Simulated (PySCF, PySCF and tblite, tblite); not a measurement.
# C8H11N: conformers and averaged spectra, part 2 of 3

PySCF and tblite. Atoms count from 0.

## 6. Shieldings, conformer 3: PBE0/pcSseg-1 in chloroform

Job settings and geometry (Å):

```
{"job": {"xc": "PBE0", "basis": "pcSseg-1", "solvent": "chloroform", "kind": "nmr", "pop": false}, "charge": 0, "multiplicity": 1}
C     -2.498183     0.255509     0.528534
N     -2.073905    -0.041886    -0.824258
C     -0.977004    -0.995561    -0.872100
C      0.293790    -0.375788    -0.351289
C      1.130538    -1.067924     0.512135
C      2.300806    -0.488091     0.971718
C      2.641658     0.793604     0.577265
C      1.808186     1.492716    -0.280540
C      0.643514     0.910297    -0.744508
H     -2.818944    -0.635624     1.090834
H     -3.323734     0.964122     0.493397
H     -1.665496     0.713755     1.062023
H     -2.860932    -0.404130    -1.354317
H     -1.194567    -1.917472    -0.302368
H     -0.828152    -1.276205    -1.920687
H      0.867268    -2.068440     0.827038
H      2.945027    -1.037660     1.642832
H      3.552954     1.247407     0.938422
H      2.069129     2.494603    -0.589466
H     -0.017100     1.447446    -1.407701
```

What it wrote:

```text
coarse grid: 16576 points
cycle   1  E = -365.6370168229  dE =  1.388e+00  |g| = 4.060e-01  |ddm| = 4.222e+00
cycle   2  E = -365.6406069914  dE = -3.590e-03  |g| = 4.131e-01  |ddm| = 9.942e-01
cycle   3  E = -365.6828400763  dE = -4.223e-02  |g| = 4.969e-02  |ddm| = 4.630e-01
cycle   4  E = -365.6831886596  dE = -3.486e-04  |g| = 2.639e-02  |ddm| = 6.203e-02
cycle   5  E = -365.6833342505  dE = -1.456e-04  |g| = 5.281e-03  |ddm| = 2.884e-02
cycle   6  E = -365.6833396637  dE = -5.413e-06  |g| = 1.924e-03  |ddm| = 6.398e-03
final grid: 159752 points
cycle   7  E = -365.7343510065  dE = -4.228e-05  |g| = 8.843e-03  |ddm| = 5.331e-02
cycle   8  E = -365.7343469651  dE =  4.041e-06  |g| = 9.835e-03  |ddm| = 1.892e-02
cycle   9  E = -365.7343713781  dE = -2.441e-05  |g| = 1.220e-03  |ddm| = 9.948e-03
cycle  10  E = -365.7343717538  dE = -3.758e-07  |g| = 2.712e-04  |ddm| = 1.328e-03
cycle  11  E = -365.7343717722  dE = -1.833e-08  |g| = 7.623e-05  |ddm| = 3.215e-04
cycle  12  E = -365.7343717733  dE = -1.177e-09  |g| = 2.948e-05  |ddm| = 9.347e-05
cycle  13  E = -365.7343717735  dE = -1.887e-10  |g| = 4.622e-06  |ddm| = 3.007e-05
converged SCF energy = -365.7343717735

GIAO shielding tensors (ppm)
atom      isotropic    diamagn.    paramagn.     s11        s22        s33       span
  0 C      150.223     246.292     -96.069    121.565    145.580    183.524     61.959
  1 N      221.958     317.943     -95.984    190.687    206.765    268.424     77.738
  2 C      127.403     244.558    -117.155    105.474    128.522    148.212     42.738
  3 C       38.512     261.453    -222.940    -62.140      5.957    171.720    233.860
  4 C       52.255     250.261    -198.006    -56.309     47.051    166.021    222.331
  5 C       53.274     253.681    -200.408    -57.633     39.445    178.009    235.642
  6 C       54.448     253.816    -199.368    -54.212     39.119    178.437    232.649
  7 C       52.531     253.751    -201.220    -59.209     38.112    178.690    237.899
  8 C       52.984     249.993    -197.009    -56.211     33.663    181.501    237.712
  9 H       29.561      29.269       0.292     25.991     26.250     36.442     10.451
 10 H       29.086      28.352       0.734     24.492     26.681     36.086     11.594
 11 H       29.623      31.114      -1.491     24.768     31.440     32.661      7.893
 12 H       30.495      30.305       0.189     21.898     28.168     41.419     19.521
 13 H       28.052      31.736      -3.685     22.383     28.697     33.075     10.692
 14 H       27.231      29.579      -2.348     23.913     26.054     31.726      7.813
 15 H       24.052      32.824      -8.773     20.530     23.212     28.413      7.883
 16 H       24.005      29.865      -5.860     20.580     24.601     26.833      6.254
 17 H       24.055      29.400      -5.346     20.715     24.891     26.557      5.842
 18 H       23.882      30.310      -6.428     20.403     24.338     26.906      6.503
 19 H       23.397      32.788      -9.391     19.300     21.562     29.330     10.031
```

Run time: 47 s. Hardware: 1 thread of Arm Neoverse V1, shared host; peak memory 1.1 GiB.

Key values: HOMO -6.48 eV, LUMO -0.16 eV; dipole 1.52 D.

## 7. Couplings, conformer 1: B3LYP/6-31G*+pcJ-1

Job settings and geometry (Å):

```
{"job": {"xc": "B3LYP", "basis": {"default": "6-31G*", "H": "pcJ-1"}, "nuclei": ["H", "F", "P", "Si", "B"], "kind": "j"}, "charge": 0, "multiplicity": 1}
C      2.479736     0.382084     0.658770
N      2.144798    -0.820416    -0.077020
C      1.148571    -0.613182    -1.121005
C     -0.209375    -0.231872    -0.583847
C     -0.631713     1.091087    -0.566887
C     -1.846282     1.435906     0.000974
C     -2.652886     0.460746     0.561237
C     -2.241181    -0.861647     0.549163
C     -1.026622    -1.203286    -0.016890
H      3.232753     0.133810     1.405148
H      1.623295     0.850781     1.165284
H      2.906464     1.105686    -0.036597
H      1.806664    -1.528940     0.568795
H      1.528097     0.167150    -1.786150
H      1.077945    -1.547025    -1.686880
H     -0.006578     1.856021    -1.005984
H     -2.162702     2.469036     0.007487
H     -3.600331     0.729464     1.004962
H     -2.868251    -1.627727     0.982076
H     -0.707550    -2.236999    -0.025672
```

What it wrote:

```text
coarse grid: 16576 points
cycle   1  E = -366.2283467808  dE =  1.318e+00  |g| = 4.968e-01  |ddm| = 4.100e+00
cycle   2  E = -366.2201468839  dE =  8.200e-03  |g| = 5.466e-01  |ddm| = 1.110e+00
cycle   3  E = -366.2974410989  dE = -7.729e-02  |g| = 6.098e-02  |ddm| = 5.870e-01
cycle   4  E = -366.2980308519  dE = -5.898e-04  |g| = 3.085e-02  |ddm| = 7.695e-02
cycle   5  E = -366.2982381106  dE = -2.073e-04  |g| = 6.689e-03  |ddm| = 3.310e-02
cycle   6  E = -366.2982469905  dE = -8.880e-06  |g| = 2.295e-03  |ddm| = 8.671e-03
final grid: 159752 points
cycle   7  E = -366.2249998635  dE = -4.352e-05  |g| = 8.709e-03  |ddm| = 3.518e-02
cycle   8  E = -366.2249796858  dE =  2.018e-05  |g| = 1.213e-02  |ddm| = 2.140e-02
cycle   9  E = -366.2250192594  dE = -3.957e-05  |g| = 2.404e-03  |ddm| = 1.407e-02
cycle  10  E = -366.2250209172  dE = -1.658e-06  |g| = 2.321e-04  |ddm| = 2.560e-03
cycle  11  E = -366.2250209284  dE = -1.116e-08  |g| = 9.886e-05  |ddm| = 2.948e-04
cycle  12  E = -366.2250209305  dE = -2.101e-09  |g| = 3.319e-05  |ddm| = 1.134e-04
cycle  13  E = -366.2250209307  dE = -2.382e-10  |g| = 9.077e-06  |ddm| = 3.695e-05
converged SCF energy = -366.2250209307

Indirect spin-spin couplings (Hz)
  i      j    bonds     total        FC       PSO       DSO        SD
  9 H   10 H    2    -11.084   -10.585     1.910    -2.409         -
  9 H   11 H    2    -14.827   -14.261     1.976    -2.541         -
  9 H   12 H    3      2.999     3.051     0.393    -0.445         -
  9 H   13 H    4     -0.223     0.285     1.115    -1.624         -
  9 H   16 H    7     -0.243    -0.025     0.483    -0.701         -
  9 H   17 H    8     -0.224     0.007     0.467    -0.697         -
  9 H   18 H    7     -0.241    -0.029     0.440    -0.651         -
 10 H   11 H    2    -10.505   -10.062     1.784    -2.227         -
 10 H   12 H    3      1.838     2.012     0.490    -0.664         -
 10 H   13 H    4      0.379     0.496     0.282    -0.399         -
 10 H   14 H    4     -1.175    -0.601     1.232    -1.806         -
 10 H   15 H    6      0.742     0.325    -0.850     1.267         -
 10 H   18 H    7     -0.214    -0.035     0.250    -0.430         -
 11 H   12 H    3     14.311    15.430     2.466    -3.585         -
 11 H   13 H    4      0.341    -0.228    -1.202     1.772         -
 11 H   14 H    4     -0.309     0.159     1.057    -1.525         -
 11 H   15 H    6      0.417     0.021    -0.822     1.217         -
 11 H   17 H    8     -0.238     0.013     0.501    -0.752         -
 11 H   18 H    7     -0.294     0.004     0.615    -0.913         -
 11 H   19 H    6     -0.299     0.010     0.745    -1.054         -
 12 H   13 H    3     13.803    14.859     2.421    -3.477         -
 12 H   14 H    3      2.035     2.014     0.402    -0.381         -
 12 H   15 H    5     -0.352     0.020     0.837    -1.208         -
 12 H   16 H    6     -0.342    -0.021     0.610    -0.931         -
 12 H   17 H    7     -0.194     0.060     0.430    -0.684         -
 12 H   19 H    5      0.676    -0.006    -1.449     2.131         -
 13 H   14 H    2    -14.021   -13.695     1.579    -1.905         -
 13 H   15 H    4      0.290    -0.387    -1.371     2.048         -
 13 H   16 H    5     -0.198     0.018     0.491    -0.707         -
 13 H   17 H    6     -0.454    -0.076     0.731    -1.109         -
 13 H   19 H    4     -0.445     0.017     1.046    -1.507         -
 14 H   15 H    4     -0.564    -0.198     0.870    -1.236         -
 14 H   17 H    6     -0.745    -0.370     0.726    -1.101         -
 15 H   16 H    3      8.466     8.640     0.085    -0.259         -
 15 H   17 H    4      0.412     1.057     1.168    -1.813         -
 15 H   19 H    4      1.009     1.682     1.231    -1.903         -
 16 H   17 H    3      8.476     8.704     0.204    -0.432         -
 16 H   18 H    4      0.460     1.126     1.213    -1.878         -
 17 H   18 H    3      8.399     8.621     0.212    -0.434         -
 17 H   19 H    4      0.392     1.039     1.170    -1.817         -
 18 H   19 H    3      8.612     8.801     0.085    -0.275         -
```

Run time: 78 s. Hardware: 1 thread of Arm Neoverse V1, shared host; peak memory 1.1 GiB.

Key values: HOMO -5.81 eV, LUMO -0.03 eV; dipole 1.00 D.

## 8. Couplings, conformer 2: B3LYP/6-31G*+pcJ-1

Job settings and geometry (Å):

```
{"job": {"xc": "B3LYP", "basis": {"default": "6-31G*", "H": "pcJ-1"}, "nuclei": ["H", "F", "P", "Si", "B"], "kind": "j"}, "charge": 0, "multiplicity": 1}
C     -3.266759     0.428204    -0.685569
N     -1.832754     0.613462    -0.651686
C     -1.121711    -0.566083    -0.189704
C      0.362387    -0.324369    -0.150189
C      1.143915    -0.843511     0.872717
C      2.510848    -0.625977     0.893045
C      3.109646     0.120210    -0.106840
C      2.335752     0.644479    -1.129010
C      0.971293     0.421311    -1.152179
H     -3.500389    -0.354877    -1.408119
H     -3.736602     1.354178    -1.012401
H     -3.697175     0.136898     0.285881
H     -1.600309     1.399489    -0.050378
H     -1.469615    -0.908391     0.802694
H     -1.335329    -1.371589    -0.904519
H      0.680289    -1.423930     1.658543
H      3.108297    -1.037003     1.694068
H      4.175749     0.293254    -0.089154
H      2.798709     1.228353    -1.911416
H      0.358612     0.826569    -1.942750
```

What it wrote:

```text
coarse grid: 16576 points
cycle   1  E = -366.2297581930  dE =  1.323e+00  |g| = 4.967e-01  |ddm| = 4.134e+00
cycle   2  E = -366.2185080119  dE =  1.125e-02  |g| = 5.564e-01  |ddm| = 1.184e+00
cycle   3  E = -366.2987003174  dE = -8.019e-02  |g| = 6.863e-02  |ddm| = 6.611e-01
cycle   4  E = -366.2994532118  dE = -7.529e-04  |g| = 3.564e-02  |ddm| = 9.469e-02
cycle   5  E = -366.2997399606  dE = -2.867e-04  |g| = 9.051e-03  |ddm| = 4.096e-02
cycle   6  E = -366.2997573850  dE = -1.742e-05  |g| = 4.597e-03  |ddm| = 1.331e-02
cycle   7  E = -366.2997632719  dE = -5.887e-06  |g| = 3.406e-04  |ddm| = 4.796e-03
final grid: 159752 points
cycle   8  E = -366.2272377918  dE = -4.524e-05  |g| = 7.497e-03  |ddm| = 3.521e-02
cycle   9  E = -366.2272348169  dE =  2.975e-06  |g| = 8.283e-03  |ddm| = 1.630e-02
cycle  10  E = -366.2272530936  dE = -1.828e-05  |g| = 8.207e-04  |ddm| = 9.053e-03
cycle  11  E = -366.2272532370  dE = -1.434e-07  |g| = 3.162e-04  |ddm| = 1.117e-03
cycle  12  E = -366.2272532606  dE = -2.359e-08  |g| = 1.013e-04  |ddm| = 3.739e-04
cycle  13  E = -366.2272532631  dE = -2.524e-09  |g| = 3.244e-05  |ddm| = 1.317e-04
cycle  14  E = -366.2272532634  dE = -2.690e-10  |g| = 4.594e-06  |ddm| = 3.506e-05
converged SCF energy = -366.2272532634

Indirect spin-spin couplings (Hz)
  i      j    bonds     total        FC       PSO       DSO        SD
  9 H   10 H    2    -14.694   -14.097     2.053    -2.650         -
  9 H   11 H    2    -10.819   -10.309     1.960    -2.469         -
  9 H   12 H    3     14.944    16.083     2.501    -3.640         -
  9 H   13 H    4      0.416     0.570     0.393    -0.546         -
  9 H   14 H    4      0.364    -0.132    -1.091     1.587         -
  9 H   16 H    7     -0.203     0.009     0.459    -0.671         -
  9 H   17 H    8     -0.219     0.001     0.453    -0.673         -
  9 H   18 H    7     -0.160     0.005     0.375    -0.540         -
 10 H   11 H    2    -10.951   -10.380     2.054    -2.625         -
 10 H   12 H    3      3.360     3.431     0.394    -0.465         -
 10 H   13 H    4     -1.114    -0.586     1.110    -1.639         -
 10 H   14 H    4     -0.303     0.217     1.138    -1.658         -
 10 H   15 H    6     -0.153     0.071     0.560    -0.783         -
 10 H   16 H    7     -0.192     0.031     0.482    -0.705         -
 10 H   17 H    8     -0.202     0.006     0.431    -0.638         -
 11 H   12 H    3      1.701     1.961     0.672    -0.932         -
 11 H   13 H    4      1.075     0.647    -0.990     1.418         -
 11 H   14 H    4      0.608     0.757     0.403    -0.552         -
 11 H   16 H    7     -0.173    -0.009     0.349    -0.513         -
 11 H   17 H    8     -0.193     0.026     0.449    -0.669         -
 11 H   18 H    7     -0.239    -0.012     0.513    -0.741         -
 11 H   19 H    6     -0.192     0.041     0.655    -0.887         -
 12 H   13 H    3      1.889     2.029     0.521    -0.662         -
 12 H   14 H    3     14.174    15.227     2.440    -3.493         -
 12 H   16 H    6     -0.249    -0.024     0.429    -0.654         -
 12 H   17 H    7     -0.216     0.016     0.420    -0.653         -
 12 H   19 H    5      0.444     0.141    -0.408     0.711         -
 13 H   14 H    2    -12.712   -12.538     1.490    -1.665         -
 13 H   17 H    6     -0.598    -0.225     0.716    -1.089         -
 13 H   19 H    4     -0.944    -0.448     1.143    -1.640         -
 14 H   15 H    4     -1.433    -1.347     0.300    -0.386         -
 14 H   16 H    5      0.232     0.563     0.675    -1.007         -
 14 H   17 H    6     -1.541    -1.182     0.681    -1.040         -
 14 H   18 H    5      0.222     0.524     0.622    -0.925         -
 14 H   19 H    4     -1.313    -1.417    -0.158     0.262         -
 15 H   16 H    3      8.580     8.772     0.123    -0.315         -
 15 H   17 H    4      0.389     1.042     1.188    -1.841         -
 15 H   19 H    4      1.007     1.676     1.238    -1.907         -
 16 H   17 H    3      8.440     8.672     0.215    -0.446         -
 16 H   18 H    4      0.483     1.151     1.218    -1.886         -
 17 H   18 H    3      8.302     8.527     0.213    -0.438         -
 17 H   19 H    4      0.536     1.175     1.167    -1.807         -
 18 H   19 H    3      8.931     9.101     0.111    -0.281         -
```

Wall time 79 s (1 thread of Arm Neoverse V1, shared host); peak memory 1.1 GiB.

Key values: HOMO -6.01 eV, LUMO 0.13 eV; dipole 0.91 D.

## 9. Couplings, conformer 3: B3LYP/6-31G*+pcJ-1

Job settings and geometry (Å):

```
{"job": {"xc": "B3LYP", "basis": {"default": "6-31G*", "H": "pcJ-1"}, "nuclei": ["H", "F", "P", "Si", "B"], "kind": "j"}, "charge": 0, "multiplicity": 1}
C     -2.498183     0.255509     0.528534
N     -2.073905    -0.041886    -0.824258
C     -0.977004    -0.995561    -0.872100
C      0.293790    -0.375788    -0.351289
C      1.130538    -1.067924     0.512135
C      2.300806    -0.488091     0.971718
C      2.641658     0.793604     0.577265
C      1.808186     1.492716    -0.280540
C      0.643514     0.910297    -0.744508
H     -2.818944    -0.635624     1.090834
H     -3.323734     0.964122     0.493397
H     -1.665496     0.713755     1.062023
H     -2.860932    -0.404130    -1.354317
H     -1.194567    -1.917472    -0.302368
H     -0.828152    -1.276205    -1.920687
H      0.867268    -2.068440     0.827038
H      2.945027    -1.037660     1.642832
H      3.552954     1.247407     0.938422
H      2.069129     2.494603    -0.589466
H     -0.017100     1.447446    -1.407701
```

What it wrote:

```text
coarse grid: 16576 points
cycle   1  E = -366.2279392065  dE =  1.327e+00  |g| = 5.016e-01  |ddm| = 4.128e+00
cycle   2  E = -366.2130475225  dE =  1.489e-02  |g| = 5.735e-01  |ddm| = 1.197e+00
cycle   3  E = -366.2981369837  dE = -8.509e-02  |g| = 6.962e-02  |ddm| = 6.786e-01
cycle   4  E = -366.2988814590  dE = -7.445e-04  |g| = 3.825e-02  |ddm| = 9.902e-02
cycle   5  E = -366.2992209978  dE = -3.395e-04  |g| = 1.053e-02  |ddm| = 4.525e-02
cycle   6  E = -366.2992464631  dE = -2.547e-05  |g| = 4.749e-03  |ddm| = 1.492e-02
cycle   7  E = -366.2992524849  dE = -6.022e-06  |g| = 4.657e-04  |ddm| = 5.117e-03
final grid: 159752 points
cycle   8  E = -366.2261540657  dE = -4.633e-05  |g| = 7.412e-03  |ddm| = 3.711e-02
cycle   9  E = -366.2261504491  dE =  3.617e-06  |g| = 8.333e-03  |ddm| = 1.619e-02
cycle  10  E = -366.2261689387  dE = -1.849e-05  |g| = 9.964e-04  |ddm| = 9.268e-03
cycle  11  E = -366.2261691725  dE = -2.338e-07  |g| = 3.755e-04  |ddm| = 1.388e-03
cycle  12  E = -366.2261692101  dE = -3.761e-08  |g| = 8.756e-05  |ddm| = 4.199e-04
cycle  13  E = -366.2261692118  dE = -1.709e-09  |g| = 3.233e-05  |ddm| = 1.132e-04
cycle  14  E = -366.2261692121  dE = -2.398e-10  |g| = 5.117e-06  |ddm| = 3.487e-05
converged SCF energy = -366.2261692121

Indirect spin-spin couplings (Hz)
  i      j    bonds     total        FC       PSO       DSO        SD
  9 H   10 H    2    -10.847   -10.302     1.994    -2.539         -
  9 H   11 H    2    -11.019   -10.580     1.773    -2.211         -
  9 H   12 H    3      1.711     1.965     0.660    -0.915         -
  9 H   13 H    4      1.084     0.611    -1.060     1.533         -
  9 H   14 H    4     -0.989    -0.506     1.078    -1.561         -
  9 H   17 H    8     -0.221     0.019     0.477    -0.716         -
  9 H   18 H    7     -0.261     0.008     0.588    -0.857         -
  9 H   19 H    6     -0.370    -0.077     0.756    -1.049         -
 10 H   11 H    2    -14.716   -14.187     1.900    -2.430         -
 10 H   12 H    3      3.287     3.378     0.447    -0.538         -
 10 H   13 H    4     -1.100    -0.573     1.119    -1.645         -
 10 H   14 H    4      0.848     1.365     1.345    -1.862         -
 10 H   15 H    6     -0.260     0.022     0.654    -0.935         -
 10 H   16 H    7     -0.265    -0.006     0.549    -0.809         -
 10 H   17 H    8     -0.224     0.010     0.476    -0.709         -
 10 H   18 H    7     -0.152    -0.003     0.335    -0.485         -
 11 H   12 H    3     15.136    16.259     2.459    -3.581         -
 11 H   13 H    4      0.519     0.617     0.246    -0.344         -
 11 H   14 H    4     -0.775    -0.209     1.257    -1.823         -
 11 H   17 H    8     -0.157    -0.002     0.192    -0.347         -
 11 H   19 H    6      0.310     0.034    -0.559     0.835         -
 12 H   13 H    3      0.452     0.666     0.655    -0.870         -
 12 H   14 H    3      4.847     4.712     0.101     0.034         -
 12 H   15 H    5     -0.186     0.113     0.768    -1.067         -
 12 H   16 H    6     -0.173     0.172     0.762    -1.107         -
 12 H   17 H    7     -0.372    -0.024     0.742    -1.091         -
 12 H   18 H    6     -0.292     0.018     0.718    -1.028         -
 12 H   19 H    5     -0.161     0.016     0.565    -0.742         -
 13 H   14 H    2    -12.755   -12.507     1.555    -1.802         -
 13 H   15 H    4      0.184    -0.525    -1.438     2.147         -
 13 H   16 H    5     -0.163     0.040     0.471    -0.674         -
 13 H   17 H    6     -0.534    -0.159     0.728    -1.103         -
 13 H   19 H    4     -0.809    -0.312     1.157    -1.654         -
 14 H   15 H    4     -1.443    -1.304     0.414    -0.553         -
 14 H   16 H    5      0.216     0.562     0.709    -1.056         -
 14 H   17 H    6     -1.507    -1.143     0.696    -1.060         -
 14 H   18 H    5      0.207     0.503     0.615    -0.911         -
 14 H   19 H    4     -1.176    -1.342    -0.282     0.447         -
 15 H   16 H    3      8.559     8.745     0.110    -0.295         -
 15 H   17 H    4      0.387     1.037     1.180    -1.830         -
 15 H   19 H    4      1.012     1.680     1.234    -1.902         -
 16 H   17 H    3      8.449     8.680     0.206    -0.438         -
 16 H   18 H    4      0.476     1.142     1.213    -1.879         -
 17 H   18 H    3      8.289     8.509     0.208    -0.428         -
 17 H   19 H    4      0.532     1.170     1.161    -1.799         -
 18 H   19 H    3      8.925     9.095     0.094    -0.265         -
```

Run time: 66 s. Hardware: 1 thread of Arm Neoverse V1, shared host; peak memory 1.1 GiB.

In short: HOMO -6.02 eV, LUMO 0.12 eV; dipole 1.02 D.

(Part 2 of 3 ends here.)
